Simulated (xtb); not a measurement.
# SnGeH5Cl (SMILES [Cl][SnH2][GeH3]) at GFN2-xTB

Wanted: a structure relaxation of SnGeH5Cl. 

The calculation is run with xtb 6.7.1 later snapshot.

3 further runs of the same task are left out: 3 set aside as unsound or not needed.

## 1. The molecule

SnGeH5Cl: 8 atoms, total charge 0, spin state singlet. SMILES: `[Cl][SnH2][GeH3]`. All atoms were displaced at random from a relaxed shape. The run starts from this shape.

Bond lengths: Cl1–Sn2 2.369 Å, Sn2–Ge3 2.681 Å, Sn2–H4 1.585 Å, Sn2–H5 1.778 Å, Ge3–H6 1.518 Å, Ge3–H7 1.628 Å, Ge3–H8 1.484 Å. Some angles: Cl1–Sn2–Ge3 104.1°, Cl1–Sn2–H4 105.0°, Cl1–Sn2–H5 102.3°, Ge3–Sn2–H4 119.0°, Ge3–Sn2–H5 113.5°, Sn2–Ge3–H6 113.9°, Sn2–Ge3–H7 108.7°, Sn2–Ge3–H8 106.6°, H4–Sn2–H5 110.9°, H6–Ge3–H7 106.5°.

## 2. A structure relaxation at GFN2-xTB

The input, coord:

```
$coord
     -4.745234579764      2.637377368573     -0.169168282676  cl
     -0.890797997887      1.201412280992     -1.934758298176  sn
      1.218873350384     -1.533097010386      1.772903255601  ge
     -1.665472325416     -0.163820357744     -4.484811422529  h
      0.724596585227      4.080447826382     -2.559010426184  h
      1.708709259148     -0.046997488719      4.177126214918  h
      3.954195223996     -2.559747419373      0.808141377196  h
     -0.549078822771     -3.639914872209      2.316577461656  h
$end
```

The run is started by

```sh
$ xtb --gfn 2 -o lax -c 0 -P 1 -- coord | tee coord.out
```

What it wrote:

```text
* xtb version 6.7.1
[...]
          :  # basis functions                  35          :
[...]
          :  # electrons                        20          :
[...]
          :  Hamiltonian                  GFN2-xTB          :
[...]
          :  net charge                          0          :
          :  unpaired electrons                  0          :
[...]
   *** convergence criteria satisfied after 15 iterations ***
[...]
   *** GEOMETRY OPTIMIZATION CONVERGED AFTER 10 ITERATIONS ***
[...]
   *** convergence criteria satisfied after 3 iterations ***
[...]
         ::                     SUMMARY                     ::
         :::::::::::::::::::::::::::::::::::::::::::::::::::::
         :: total energy             -11.156734233244 Eh    ::
         :: gradient norm              0.000278431057 Eh/a0 ::
         :: HOMO-LUMO gap              4.415587704148 eV    ::
         ::.................................................::
         :: SCC energy               -11.184913116756 Eh    ::
         :: -> isotropic ES            0.002232785774 Eh    ::
         :: -> anisotropic ES          0.001436152178 Eh    ::
         :: -> anisotropic XC          0.001621217805 Eh    ::
         :: -> dispersion             -0.005082596834 Eh    ::
         :: repulsion energy           0.028178883512 Eh    ::
         :: add. restraining           0.000000000000 Eh    ::
         :: total charge              -0.000000000000 e     ::
         :::::::::::::::::::::::::::::::::::::::::::::::::::::
[...]
        10        2.0000           -0.4132443             -11.2449 (HOMO)
        11                         -0.2509744              -6.8294 (LUMO)
[...]
     #   Z          covCN         q      C6AA      α(0)
     1  17          0.809    -0.224   106.138    15.760
     2  50          3.599     0.189   325.831    32.963
     3  32          3.758     0.109   169.550    23.373
     4   1          0.923    -0.026     3.545     2.944
     5   1          0.923    -0.026     3.543     2.944
     6   1          0.938    -0.005     3.137     2.769
     7   1          0.938    -0.013     3.291     2.836
     8   1          0.938    -0.005     3.135     2.768
[...]
     #   Z sym  total        # sym  WBO       # sym  WBO       # sym  WBO
 ---------------------------------------------------------------------------
     1  17      1.235 --     2      1.012
     2  50      2.968 --     1      1.012     4      0.693     5      0.692
                             3      0.452
     3  32      3.343 --     7      0.858     6      0.851     8      0.851
                             2      0.452     5      0.129     4      0.129
     4   1      0.999 --     2      0.693     3      0.129
     5   1      0.999 --     2      0.692     3      0.129
     6   1      1.000 --     3      0.851
     7   1      1.000 --     3      0.858
     8   1      1.000 --     3      0.851
 ---------------------------------------------------------------------------
[...]
molecular dipole:
                 x           y           z       tot (Debye)
 q only:        0.990      -0.565       0.041
   full:        0.961      -0.603       0.156       2.912
molecular quadrupole (traceless):
[...]
          | TOTAL ENERGY              -11.156734233244 Eh   |
          | GRADIENT NORM               0.000278431057 Eh/α |
          | HOMO-LUMO GAP               4.415587704148 eV   |
           -------------------------------------------------
[...]
```

Standard error:

```text
normal termination of xtb
```

Wall time 0.058 s (1 thread of Arm Neoverse V2, shared host).

The path in brief:

```
step  energy from the first frame kept (eV)
   0                                 0.0000
   1                                -0.2055
   2                                -0.1833
   3                                -0.2909
   4                                -0.2998
   5                                -0.3090
   6                                -0.3086
   7                                -0.3094
   8                                -0.3093
   9                                -0.3094
```

After the run. Bond lengths: Cl1–Sn2 2.301 Å, Sn2–Ge3 2.578 Å, Sn2–H4 1.716 Å, Sn2–H5 1.716 Å, Ge3–H6 1.500 Å, Ge3–H7 1.500 Å, Ge3–H8 1.500 Å. Some angles: Cl1–Sn2–Ge3 108.6°, Cl1–Sn2–H4 105.6°, Cl1–Sn2–H5 105.6°, Ge3–Sn2–H4 116.0°, Ge3–Sn2–H5 116.1°, Sn2–Ge3–H6 112.0°, Sn2–Ge3–H7 112.7°, Sn2–Ge3–H8 112.0°, H4–Sn2–H5 104.0°, H6–Ge3–H7 106.6°.

## 3. Summary of results

At GFN2-xTB:

```
                      quantity          value
       total energy at the end   -11.15673 Eh
                 dipole moment         2.91 D
                   HOMO energy      -11.24 eV
                   LUMO energy       -6.83 eV
                 HOMO–LUMO gap        4.42 eV
             dispersion energy  -13.34 kJ/mol
mean polarisability (D4 model)     86.4 bohr³
```

In words: At the final geometry: Bond lengths: Cl1–Sn2 2.301 Å, Sn2–Ge3 2.578 Å, Sn2–H4 1.716 Å, Sn2–H5 1.716 Å, Ge3–H6 1.500 Å, Ge3–H7 1.500 Å, Ge3–H8 1.500 Å. Some angles: Cl1–Sn2–Ge3 108.6°, Cl1–Sn2–H4 105.6°, Cl1–Sn2–H5 105.6°, Ge3–Sn2–H4 116.0°, Ge3–Sn2–H5 116.1°, Sn2–Ge3–H6 112.0°, Sn2–Ge3–H7 112.7°, Sn2–Ge3–H8 112.0°, H4–Sn2–H5 104.0°, H6–Ge3–H7 106.6°. The optimisation took 10 steps and changed the energy by -0.309 eV. Mulliken charges run from -0.22 on Cl1 to +0.19 on Sn2.
